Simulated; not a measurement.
# Ca3CdF8: the cell at several levels of theory, part 2 of 3

The system is Ca3CdF8 (fluorite host), a generated structure that needn't be the ground state.

Plane waves.

### Step 3. r2SCAN: cell and atoms

Start: the result of step 2.

input.yaml

```yaml
crystal:
  lattice:
    - [3.8951115864, -5.5044424632, 0.0]
    - [3.8951115864, 5.5044424632, 0.0]
    - [0.0, 0.0, 3.8896477537]
  atoms:
    - { symbol: Ca, position: [0.0, 0.0, 0.0] }
    - { symbol: F, position: [0.3750454952, 0.6249545048, 0.5] }
    - { symbol: F, position: [0.1253260496, 0.8746739504, 0.5] }
    - { symbol: Ca, position: [0.5, 0.0, 0.5] }
    - { symbol: F, position: [0.8748693122, 0.624729192, 0.0] }
    - { symbol: F, position: [0.624729192, 0.8748693122, 0.0] }
    - { symbol: Ca, position: [0.0, 0.5, 0.5] }
    - { symbol: F, position: [0.375270808, 0.1251306878, 0.0] }
    - { symbol: F, position: [0.1251306878, 0.375270808, 0.0] }
    - { symbol: Cd, position: [0.5, 0.5, 0.0] }
    - { symbol: F, position: [0.8746739504, 0.1253260496, 0.5] }
    - { symbol: F, position: [0.6249545048, 0.3750454952, 0.5] }
kpoints:
  mp_grid: { grid: [4, 4, 6] }
hamiltonian:
  xc: r2scan
scf:
  occupations: { method: fermi_dirac, width: 0.02 }
relax:
  f_tol: 0.005
  cell: {}
```

Log:

```text
Engine: dft, x86_64-unknown-linux-gnu
Pseudopotentials: kind: paw
Pseudopotential: Ca, paw, valence charge 10, recommended cutoff 500 eV (meta_gga), Ca.paw
Pseudopotential: F, paw, valence charge 7, recommended cutoff 500 eV (meta_gga), F.paw
Pseudopotential: Cd, paw, valence charge 20, recommended cutoff 500 eV (meta_gga), Cd.paw
Functional definition: r2SCAN
  parameter k0 = 0.174
  parameter k1 = 0.065
  parameter a1 = 4.9479
  exchange = r2scan_x(k0 = k0, k1 = k1, a1 = a1)
  correlation = r2scan_c
Crystal: 12 atoms, lattice volume = 166.791 Å³
Basis set: ecut = 500 eV, 4221 PW (Γ), exchange–correlation on 200×200×120 points (64 copies of the dense FFT grid, shifted against one another)
Bands: 65, of which v1, the nominal top of the filled ones, is band 53 counted from 1 (52 counted from 0)
Symmetry: 8 space group operations
Space group: Cmmm (ITA 65), of the structure as read, at distance tolerance 5.5e-5 Å
k-points: 28 of 96
Non-local potential: Ca, projectors of the file, l = 0: 3, l = 1: 2, l = 2: 2
Non-local potential: F, projectors of the file, l = 0: 2, l = 1: 2, l = 2: 1
Non-local potential: Cd, projectors of the file, l = 0: 3, l = 1: 2, l = 2: 2, l = 3: 1
PAW form: soft (Blöchl's): semilocal exchange-correlation on the pseudo side does not see the compensation charge
PAW frozen core: Ca, regenerated for the run's functional (the file was generated under x = pbe(κ = 0.804, μ = 0.2195149727645171), c = pbe(β = 0.06672455060314922))
PAW frozen core: F, regenerated for the run's functional (the file was generated under x = pbe(κ = 0.804, μ = 0.2195149727645171), c = pbe(β = 0.06672455060314922))
PAW frozen core: Cd, regenerated for the run's functional (the file was generated under x = pbe(κ = 0.804, μ = 0.2195149727645171), c = pbe(β = 0.06672455060314922))
PAW one-centre angular grid: Ca, 302 points (default); XC on 160 Gauss nodes
PAW one-centre angular grid: F, 302 points (default); XC on 160 Gauss nodes
PAW one-centre angular grid: Cd, 590 points (default); XC on 160 Gauss nodes
Initial density: superposition of atomic densities (neutral atoms: chi_scale 0, normalization atom), corrected by the library's trained network
Initial wavefunctions: pseudopotential atomic-orbital guess
Functional: x = r2scan, c = r2scan; τ floored in thin density (d = 2e-4 eV/Å³)
SCF iter   1: F=—  HF=-20233.407060 eV  |F-HF|=—  |Δ(HF+E_count)|=         —  Δρ=9.82e-3  dr2=1.48e-1  dr2_τ=2.69e-1  ethr=1.77e-3  ⟨swp⟩=9.4  Hψ=8662  notcnv=0  defer=9
preconditioner: auto → Resta (q_TF=auto, 2.530 Å⁻¹)  ε∞=3.3  [insulator: Δε(μ)=5.928 eV  Ē_g=18.235 eV  σ=0.020 eV  W_gap=1.00  n_scr=48 (ndim 8)  ℏωp=27.6 eV  f_vac=0.127  D(μ)=0.00/eV (n_scr^D=0)  ε∞_Penn≈3.3]
SCF iter   2: F=—  HF=-20233.640055 eV  |F-HF|=—  |Δ(HF+E_count)|=   2.33e-1  Δρ=4.32e-3  dr2=1.61e-2  dr2_τ=3.43e-3  ethr=1.39e-4  ⟨swp⟩=3.1  Hψ=3736  notcnv=0  defer=112
SCF iter   3: F=—  HF=-20233.638196 eV  |F-HF|=—  |Δ(HF+E_count)|=   1.86e-3  Δρ=1.64e-3  dr2=2.91e-3  dr2_τ=3.86e-4  ethr=1.52e-5  ⟨swp⟩=3.1  Hψ=3152  notcnv=0
automatic band count: iteration 3 solves 61 bands in place of 65: the levels show a gap, and the empty bands left out lie too high to hold charge; the band table lists the bands solved (type scf.n_extra_bands for more)
SCF iter   4: F=—  HF=-20233.637850 eV  |F-HF|=—  |Δ(HF+E_count)|=   3.45e-4  Δρ=3.12e-4  dr2=7.78e-5  dr2_τ=1.82e-5  ethr=2.75e-6  ⟨swp⟩=2.0  Hψ=2996  notcnv=0
SCF iter   5: F=—  HF=-20233.637753 eV  |F-HF|=—  |Δ(HF+E_count)|=   9.73e-5  Δρ=6.94e-5  dr2=4.98e-6  dr2_τ=7.43e-7  ethr=7.34e-8  ⟨swp⟩=2.5  Hψ=3283  notcnv=0
SCF iter   6: F=—  HF=-20233.637754 eV  |F-HF|=—  |Δ(HF+E_count)|=   5.65e-7  Δρ=3.04e-5  dr2=8.55e-7  dr2_τ=1.24e-7  ethr=4.70e-9  ⟨swp⟩=2.0  Hψ=2984  notcnv=0
SCF iter   7: F=-20233.637754 eV  HF=-20233.637754 eV  |F-HF|=3.24e-9  |Δ(HF+E_count)|=   8.92e-8  Δρ=7.11e-6  dr2=5.78e-8  dr2_τ=7.21e-9  ethr=9.43e-11  ⟨swp⟩=2.9  Hψ=6334  notcnv=0
SCF 1 converged in 7 iterations: F = -20233.637754 eV  dr2 = 5.78e-8
relax step   1: F+E_penalty+E_count = -20233.63775380 eV  Δ(F+E_penalty+E_count) = +0.000e0 eV  max|allowed force component| = 8.582e-2 eV/Å  Δτ_max = 0.0000 Å  P = -3.674 GPa  Ω = 166.791 Å³  (7 SCF iters, dr2 threshold 1.00e-7 eV, accepted)
Crystal: 12 atoms, lattice volume = 159.878 Å³
Basis set: ecut = 500 eV, 3981 PW (Γ), exchange–correlation on 200×200×120 points (64 copies of the dense FFT grid, shifted against one another)
Initial density: handed on by an earlier stage of this run
Initial wavefunctions: those handed on with the density
iter 1 solved again at ethr=3.28e-5 eV; its pass at ethr=3.10e-3 eV (dr2=3.48e-2 eV) is discarded
SCF iter   1: F=—  HF=-20233.617034 eV  |F-HF|=—  |Δ(HF+E_count)|=         —  Δρ=3.91e-3  dr2=3.54e-2  dr2_τ=2.21e-1  ethr=3.28e-5  ⟨swp⟩=2.7  Hψ=8584  notcnv=0
automatic band count: iteration 1 solves 61 bands in place of 65: the levels show a gap, and the empty bands left out lie too high to hold charge; the band table lists the bands solved (type scf.n_extra_bands for more)
preconditioner: auto → Resta (q_TF=auto, 2.548 Å⁻¹)  ε∞=3.5  [insulator: Δε(μ)=6.004 eV  Ē_g=17.726 eV  σ=0.020 eV  W_gap=1.00  n_scr=48 (ndim 8)  ℏωp=28.2 eV  f_vac=0.117  D(μ)=0.00/eV (n_scr^D=0)  ε∞_Penn≈3.5]
SCF iter   2: F=—  HF=-20233.729771 eV  |F-HF|=—  |Δ(HF+E_count)|=   1.13e-1  Δρ=2.08e-3  dr2=9.18e-3  dr2_τ=4.66e-4  ethr=3.28e-5  ⟨swp⟩=3.6  Hψ=3678  notcnv=0
SCF iter   3: F=—  HF=-20233.726582 eV  |F-HF|=—  |Δ(HF+E_count)|=   3.19e-3  Δρ=8.55e-4  dr2=1.26e-3  dr2_τ=9.94e-5  ethr=8.66e-6  ⟨swp⟩=2.5  Hψ=3269  notcnv=0  defer=28
SCF iter   4: F=—  HF=-20233.727042 eV  |F-HF|=—  |Δ(HF+E_count)|=   4.60e-4  Δρ=3.33e-4  dr2=1.66e-4  dr2_τ=2.13e-5  ethr=1.19e-6  ⟨swp⟩=2.6  Hψ=3156  notcnv=0  defer=28
SCF iter   5: F=—  HF=-20233.727194 eV  |F-HF|=—  |Δ(HF+E_count)|=   1.51e-4  Δρ=1.04e-4  dr2=1.48e-5  dr2_τ=1.66e-6  ethr=1.56e-7  ⟨swp⟩=2.0  Hψ=2861  notcnv=0  defer=28
SCF iter   6: F=—  HF=-20233.727204 eV  |F-HF|=—  |Δ(HF+E_count)|=   1.07e-5  Δρ=5.04e-5  dr2=2.71e-6  dr2_τ=2.57e-7  ethr=1.40e-8  ⟨swp⟩=2.0  Hψ=2907  notcnv=0  defer=28
SCF iter   7: F=-20233.727205 eV  HF=-20233.727205 eV  |F-HF|=1.21e-7  |Δ(HF+E_count)|=   1.01e-6  Δρ=2.23e-5  dr2=5.27e-7  dr2_τ=5.41e-8  ethr=1.13e-9  ⟨swp⟩=4.0  Hψ=5592  notcnv=0
SCF 2 converged in 7 iterations: F = -20233.727205 eV  dr2 = 5.27e-7
relax step   2: F+E_penalty+E_count = -20233.72720527 eV  Δ(F+E_penalty+E_count) = -8.945e-2 eV  max|allowed force component| = 5.517e-2 eV/Å  Δτ_max = 0.0124 Å  P = -0.015 GPa  Ω = 159.878 Å³  energy of the carried Pulay correction = +5.325e-3 eV  (7 SCF iters, dr2 threshold 1.20e-6 eV, accepted)
Crystal: 12 atoms, lattice volume = 159.780 Å³
Basis set: ecut = 500 eV, 3979 PW (Γ), exchange–correlation on 200×200×120 points (64 copies of the dense FFT grid, shifted against one another)
iter 1 solved again at ethr=4.02e-7 eV; its pass at ethr=3.10e-3 eV (dr2=4.26e-4 eV) is discarded
SCF iter   1: F=—  HF=-20233.725048 eV  |F-HF|=—  |Δ(HF+E_count)|=         —  Δρ=8.00e-4  dr2=4.11e-4  dr2_τ=1.55e-2  ethr=4.02e-7  ⟨swp⟩=2.1  Hψ=7436  notcnv=0
automatic band count: iteration 1 solves 61 bands in place of 65: the levels show a gap, and the empty bands left out lie too high to hold charge; the band table lists the bands solved (type scf.n_extra_bands for more)
preconditioner: auto → Resta (q_TF=auto, 2.548 Å⁻¹)  ε∞=3.5  [insulator: Δε(μ)=6.008 eV  Ē_g=17.734 eV  σ=0.020 eV  W_gap=1.00  n_scr=48 (ndim 8)  ℏωp=28.2 eV  f_vac=0.125  D(μ)=0.00/eV (n_scr^D=0)  ε∞_Penn≈3.5]
SCF iter   2: F=—  HF=-20233.727725 eV  |F-HF|=—  |Δ(HF+E_count)|=   2.68e-3  Δρ=3.10e-4  dr2=4.15e-5  dr2_τ=1.50e-5  ethr=3.88e-7  ⟨swp⟩=2.0  Hψ=3220  notcnv=0
SCF iter   3: F=—  HF=-20233.727885 eV  |F-HF|=—  |Δ(HF+E_count)|=   1.60e-4  Δρ=1.10e-4  dr2=5.53e-6  dr2_τ=1.58e-6  ethr=3.91e-8  ⟨swp⟩=2.0  Hψ=2937  notcnv=0
SCF iter   4: F=—  HF=-20233.727886 eV  |F-HF|=—  |Δ(HF+E_count)|=   9.26e-7  Δρ=2.74e-5  dr2=6.61e-7  dr2_τ=9.14e-8  ethr=5.21e-9  ⟨swp⟩=2.0  Hψ=2597  notcnv=0
SCF iter   5: F=-20233.727886 eV  HF=-20233.727886 eV  |F-HF|=2.72e-8  |Δ(HF+E_count)|=   2.36e-8  Δρ=7.21e-6  dr2=9.97e-8  dr2_τ=7.71e-9  ethr=1.79e-10  ⟨swp⟩=4.0  Hψ=5535  notcnv=0
SCF 3 converged in 5 iterations: F = -20233.727886 eV  dr2 = 9.97e-8
relax step   3: F+E_penalty+E_count = -20233.72788564 eV  Δ(F+E_penalty+E_count) = -6.804e-4 eV  max|allowed force component| = 1.976e-2 eV/Å  Δτ_max = 0.0075 Å  P = +0.021 GPa  Ω = 159.780 Å³  energy of the carried Pulay correction = +5.403e-3 eV  (5 SCF iters, dr2 threshold 1.90e-7 eV, accepted)
Crystal: 12 atoms, lattice volume = 159.819 Å³
iter 1 solved again at ethr=3.04e-8 eV; its pass at ethr=3.10e-3 eV (dr2=3.22e-5 eV) is discarded
SCF iter   1: F=—  HF=-20233.727156 eV  |F-HF|=—  |Δ(HF+E_count)|=         —  Δρ=2.20e-4  dr2=3.13e-5  dr2_τ=1.17e-3  ethr=3.04e-8  ⟨swp⟩=2.0  Hψ=7290  notcnv=0
automatic band count: iteration 1 solves 61 bands in place of 65: the levels show a gap, and the empty bands left out lie too high to hold charge; the band table lists the bands solved (type scf.n_extra_bands for more)
preconditioner: auto → Resta (q_TF=auto, 2.548 Å⁻¹)  ε∞=3.5  [insulator: Δε(μ)=6.022 eV  Ē_g=17.734 eV  σ=0.020 eV  W_gap=1.00  n_scr=48 (ndim 8)  ℏωp=28.2 eV  f_vac=0.125  D(μ)=0.00/eV (n_scr^D=0)  ε∞_Penn≈3.5]
SCF iter   2: F=—  HF=-20233.727350 eV  |F-HF|=—  |Δ(HF+E_count)|=   1.95e-4  Δρ=8.40e-5  dr2=3.13e-6  dr2_τ=1.13e-6  ethr=2.95e-8  ⟨swp⟩=2.0  Hψ=2996  notcnv=0
SCF iter   3: F=—  HF=-20233.727962 eV  |F-HF|=—  |Δ(HF+E_count)|=   6.12e-4  Δρ=2.72e-5  dr2=3.02e-7  dr2_τ=9.18e-8  ethr=2.95e-9  ⟨swp⟩=2.1  Hψ=2935  notcnv=0
SCF iter   4: F=-20233.727962 eV  HF=-20233.727962 eV  |F-HF|=5.61e-9  |Δ(HF+E_count)|=   7.25e-8  Δρ=5.32e-6  dr2=2.37e-8  dr2_τ=3.84e-9  ethr=2.30e-11  ⟨swp⟩=3.0  Hψ=7094  notcnv=0
SCF 4 converged in 4 iterations: F = -20233.727962 eV  dr2 = 2.37e-8
relax step   4: F+E_penalty+E_count = -20233.72796218 eV  Δ(F+E_penalty+E_count) = -7.654e-5 eV  max|allowed force component| = 3.062e-4 eV/Å  Δτ_max = 0.0019 Å  P = +0.002 GPa  Ω = 159.819 Å³  energy of the carried Pulay correction = +5.372e-3 eV  (4 SCF iters, dr2 threshold 2.44e-8 eV, accepted)
Initial wavefunctions: pseudopotential atomic-orbital guess (no wavefunctions were taken with the density)
iter 1 solved again at ethr=3.38e-8 eV; its pass at ethr=3.10e-3 eV (dr2=3.58e-5 eV) is discarded
SCF iter   1: F=—  HF=-20233.721133 eV  |F-HF|=—  |Δ(HF+E_count)|=         —  Δρ=1.99e-4  dr2=6.30e-6  dr2_τ=2.51e-5  ethr=3.38e-8  ⟨swp⟩=3.4  Hψ=13971  notcnv=0
preconditioner: auto → Resta (q_TF=auto, 2.548 Å⁻¹)  ε∞=3.4  [insulator: Δε(μ)=6.021 eV  Ē_g=18.216 eV  σ=0.020 eV  W_gap=1.00  n_scr=48 (ndim 8)  ℏωp=28.2 eV  f_vac=0.125  D(μ)=0.00/eV (n_scr^D=0)  ε∞_Penn≈3.4]
SCF iter   2: F=—  HF=-20233.721867 eV  |F-HF|=—  |Δ(HF+E_count)|=   7.33e-4  Δρ=1.01e-4  dr2=1.83e-6  dr2_τ=3.00e-6  ethr=5.94e-9  ⟨swp⟩=2.2  Hψ=2606  notcnv=0
SCF iter   3: F=—  HF=-20233.721870 eV  |F-HF|=—  |Δ(HF+E_count)|=   3.26e-6  Δρ=2.32e-5  dr2=2.60e-7  dr2_τ=1.10e-7  ethr=1.73e-9  ⟨swp⟩=2.0  Hψ=3108  notcnv=0
SCF iter   4: F=—  HF=-20233.721870 eV  |F-HF|=—  |Δ(HF+E_count)|=   3.71e-9  Δρ=2.05e-6  dr2=3.15e-9  dr2_τ=9.99e-10  ethr=2.45e-10  ⟨swp⟩=2.2  Hψ=3105  notcnv=0
SCF iter   5: F=—  HF=-20233.721870 eV  |F-HF|=—  |Δ(HF+E_count)|=  7.31e-10  Δρ=4.39e-7  dr2=1.92e-10  dr2_τ=6.40e-11  ethr=2.97e-12  ⟨swp⟩=2.0  Hψ=2492  notcnv=0
SCF iter   6: F=-20233.721870 eV  HF=-20233.721870 eV  |F-HF|=1.09e-11  |Δ(HF+E_count)|=  2.80e-10  Δρ=1.03e-7  dr2=1.91e-11  dr2_τ=1.06e-12  ethr=1.00e-12  ⟨swp⟩=5.9  Hψ=6593  notcnv=0
SCF 5 converged in 6 iterations: F = -20233.721870 eV  dr2 = 1.91e-11
relax step   5: F+E_penalty+E_count = -20233.72186985 eV  Δ(F+E_penalty+E_count) = +6.092e-3 eV  max|allowed force component| = 3.550e-4 eV/Å  Δτ_max = 0.0000 Å  P = +0.032 GPa  Ω = 159.819 Å³  stress off target by 3.28e-2 GPa  SCF on the basis re-selected at this cell (its energy is not comparable with the rows above)  (6 SCF iters)
basis re-selected at this cell: Δ(F+E_penalty+E_count) = +6.092e-3 eV, ΔP = +0.030 GPa vs the last step (what re-selecting the basis moved, of the pressure what is left beyond the Pulay correction that the steps carried, after the strain that the cell walked since its last selection, with what the two solves' SCF thresholds leave and, on support functions, any second-order correction that the steps lacked; it is no measure of the basis error at this ecutwfc). This SCF's stress stands 3.28e-2 GPa from its target on what of the cell is left free (relax.cell.stress_tol is 5.00e-2 GPa) and its largest allowed force component is 3.55e-4 eV/Å (relax.f_tol is 5.00e-3 eV/Å): within both
SCF converged after 6 iterations
Free energy (F): -20233.721870 eV
Harris-Foulkes:  -20233.721870 eV  (|F-HF|=1.09e-11)
Internal energy: -20233.721870 eV  (E = F + TS)
E sigma→0 (E₀):  -20233.721870 eV
Fermi energy:    6.704336 eV
--- Per-component energies (eV) ---
  E_band       = -1160.070425
  E_kinetic    = 3013.844870
  E_local      = -10138.309785  (includes V_loc(G=0)·N_el)
  E_nonlocal   = 809.420454
  E_hartree    = 4052.987599
  E_xc         = -1218.605440
  E_vxc        = -1764.742273  (∫ρ·V_xc dr)
  E_paw        = -8325.781117  (= ΣΔE_a)
  E_vpaw       = -1306.568635  (= ΣTr[D̂ρ^β])
  E_aug_tail   = 0.009556  (compensation charges beyond the density's cutoff)
  E_vtau       = 120.299959  (kinetic-family band-sum trace: ∫τ·v_τ [+ j·A + Jᵃ·Aᵃ] dr)
  E_ewald      = -8425.810107
  E_core_change = -1.477899  (= ΣΔE_core)
  E_smearing   = -0.000000  (= −TS)
  E_closure    = -0.000000  (closes the sum)
  Σ components = -20233.721870   (vs F -20233.721870, Δ=0.00e0)
--- Forces (eV/Å), atoms counted from 1 ---
  atom   1  Ca     0.00000000     0.00000000     0.00000000
  atom   2  F      0.00000000    -0.00035501     0.00000000
  atom   3  F      0.00000000    -0.00023313     0.00000000
  atom   4  Ca     0.00000000     0.00000000     0.00000000
  atom   5  F     -0.00016100     0.00017137     0.00000000
  atom   6  F     -0.00016100    -0.00017137     0.00000000
  atom   7  Ca     0.00000000     0.00000000     0.00000000
  atom   8  F      0.00016100     0.00017137     0.00000000
  atom   9  F      0.00016100    -0.00017137     0.00000000
  atom  10  Cd     0.00000000     0.00000000     0.00000000
  atom  11  F      0.00000000     0.00023313     0.00000000
  atom  12  F      0.00000000     0.00035501     0.00000000
  max |Σ_I F_I| component: 5.42e-20 eV/Å
--- Stress (GPa, compression-positive) ---
        0.031059       0.000000       0.000000
        0.000000       0.032788       0.000000
        0.000000       0.000000       0.031848
  P = ⅓ Tr σ = 0.0319 GPa (0.319 kbar)
--- Band table (eV; the first three rows and the last of 28) ---
  k-point 0: bands = ["-97.0687", "-57.2752", "-57.2727", "-57.2688", "-33.6697", "-33.6238", "-33.6195", "-17.8189", "-17.6975", "-17.5848", "-17.5640", "-17.3213", "-17.2926", "-17.1743", "-16.8570", "-13.8294", "-13.8036", "-13.7629", "-13.7604", "-13.7505", "-13.7461", "-13.4596", "-13.4347", "-13.2246", "-1.2885", "-1.1381", "-1.0559", "-0.8246", "-0.6180", "0.6917", "1.5153", "1.5413", "1.5476", "1.6518", "1.6566", "1.8076", "2.0796", "2.0998", "2.1040", "2.1955", "2.3721", "2.4321", "2.5016", "2.5830", "2.6390", "2.6600", "2.8674", "3.1762", "3.1802", "3.1816", "3.4385", "3.4738", "3.6212", "9.7015", "12.5222", "13.6147", "13.6185", "13.7769", "13.7808", "13.8018", "14.2839", "14.2934", "14.3769", "14.4448", "14.6489"]
  k-point 1: bands = ["-97.0687", "-57.2752", "-57.2726", "-57.2691", "-33.6650", "-33.6225", "-33.6164", "-17.7484", "-17.7052", "-17.5721", "-17.5337", "-17.3649", "-17.3640", "-17.2558", "-16.9031", "-13.7983", "-13.7712", "-13.7581", "-13.7383", "-13.6793", "-13.6762", "-13.5071", "-13.4493", "-13.2904", "-1.1549", "-1.0582", "-1.0281", "-0.8213", "-0.6846", "0.6561", "1.3856", "1.5126", "1.6037", "1.6464", "1.7111", "1.7749", "1.7854", "1.8593", "1.9754", "2.3961", "2.4070", "2.4083", "2.4811", "2.7452", "2.8522", "2.9083", "2.9206", "3.0693", "3.1399", "3.1711", "3.3595", "3.3804", "3.5867", "10.1497", "12.6523", "13.2484", "13.3703", "13.6877", "13.8754", "13.9444", "13.9683", "14.5258", "14.6099", "14.7227", "14.9669"]
  k-point 2: bands = ["-97.0687", "-57.2751", "-57.2726", "-57.2697", "-33.6549", "-33.6202", "-33.6102", "-17.7183", "-17.5982", "-17.5154", "-17.5072", "-17.5007", "-17.4708", "-17.3370", "-17.0445", "-13.8037", "-13.7750", "-13.7684", "-13.5928", "-13.5694", "-13.5408", "-13.5205", "-13.5000", "-13.4166", "-1.0004", "-0.9713", "-0.8239", "-0.8046", "-0.7196", "0.5717", "1.1776", "1.2192", "1.3736", "1.5635", "1.6370", "1.8301", "1.9218", "1.9919", "2.0630", "2.2891", "2.3699", "2.3718", "2.4439", "2.6086", "2.7935", "2.8671", "3.1528", "3.1893", "3.2071", "3.2091", "3.2415", "3.5292", "3.5511", "11.1673", "12.7815", "12.8698", "13.1080", "13.7378", "13.8196", "14.0668", "14.1771", "14.4079", "14.4597", "14.7066", "14.8212"]
  k-point 27: bands = ["-97.0687", "-57.2751", "-57.2726", "-57.2700", "-33.6494", "-33.6193", "-33.6072", "-17.8356", "-17.7840", "-17.6204", "-17.5096", "-17.3253", "-17.2954", "-17.1751", "-17.1733", "-13.8250", "-13.8227", "-13.8217", "-13.8081", "-13.7630", "-13.5580", "-13.3900", "-13.2954", "-13.2101", "-0.9940", "-0.9496", "-0.9304", "-0.6606", "-0.6191", "0.3301", "1.0912", "1.3180", "1.5336", "1.5538", "1.8101", "1.8633", "2.1038", "2.1436", "2.1539", "2.1564", "2.2166", "2.4118", "2.4420", "2.5216", "2.5465", "2.5849", "2.6352", "3.1232", "3.3562", "3.4634", "3.4637", "3.4847", "3.6450", "11.7598", "12.7077", "12.7229", "13.7693", "13.7858", "14.1358", "14.1473", "14.1996", "14.3562", "14.3809", "14.5073", "14.7376"]
--- Relaxed structure (4 steps of the walk, 4 accepted, 1 SCFs on fresh bases) ---
  F+E_penalty+E_count = -20233.72186985 eV   max|allowed force component| = 3.550e-4 eV/Å   (the final SCF, on the basis selected at the relaxed cell)
  cell:  # Å, volume = 159.8193 Å³
    - [3.8394914381314216, -5.426805667864584, 0.0]
    - [3.8394914381314216, 5.426805667864584, 0.0]
    - [0.0, 0.0, 3.8351402925854297]
  atoms:
    - { symbol: Ca, position: [-2.0483091632451217e-20, -7.3518534887888e-21, 0.0] }
    - { symbol: F, position: [0.37566156766996794, 0.6243384323300323, 0.5] }
    - { symbol: F, position: [0.1253653409821055, 0.8746346590178945, 0.5] }
    - { symbol: Ca, position: [0.5, 0.0, 0.5] }
    - { symbol: F, position: [0.873845953500308, 0.6242918057648044, 0.0] }
    - { symbol: F, position: [0.6242918057648044, 0.873845953500308, 0.0] }
    - { symbol: Ca, position: [0.0, 0.5, 0.5] }
    - { symbol: F, position: [0.37570819423519564, 0.12615404649969209, 0.0] }
    - { symbol: F, position: [0.12615404649969209, 0.37570819423519564, 0.0] }
    - { symbol: Cd, position: [0.5, 0.5, 0.0] }
    - { symbol: F, position: [0.8746346590178945, 0.1253653409821055, 0.5] }
    - { symbol: F, position: [0.6243384323300323, 0.37566156766996794, 0.5] }
```

It took 5.9 s on 1 × NVIDIA H100 80GB HBM3 with 2 threads of AMD EPYC 7R13 (Zen 3), shared host; peak host memory 1.1 GiB.

Ionic steps:

| step | energy change (meV/atom) | largest force (eV/Å) | pressure (GPa) | volume (Å³/atom) |
| --- | --- | --- | --- | --- |
| 1 | 0.0 | 0.0858 | -3.67 | 13.899 |
| 2 | -7.5 | 0.0552 | -0.01 | 13.323 |
| 3 | -7.5 | 0.0198 | 0.02 | 13.315 |
| 4 | -7.5 | 0.0003 | 0.00 | 13.318 |
| 5 | -7.0 | 0.0004 | 0.03 | 13.318 |

Step 5 solves the same cell on a plane-wave basis chosen anew, so the energy can jump there without a move.

The table lists every geometry solved, with passes on a fresh basis, whose energies don't compare exactly with the rows above.

|  | before | after | change |
| --- | --- | --- | --- |
| a (Å) | 7.790 | 7.679 | -1.43 % |
| b (Å) | 11.009 | 10.854 | -1.41 % |
| c (Å) | 3.890 | 3.835 | -1.40 % |
| volume (Å³/atom) | 13.899 | 13.318 | -4.18 % |
| shortest distance (Å) | 2.382 | 2.344 | -1.62 % |
| space group | Cmmm | Cmmm | same |

(Continued in part 3 of 3.)
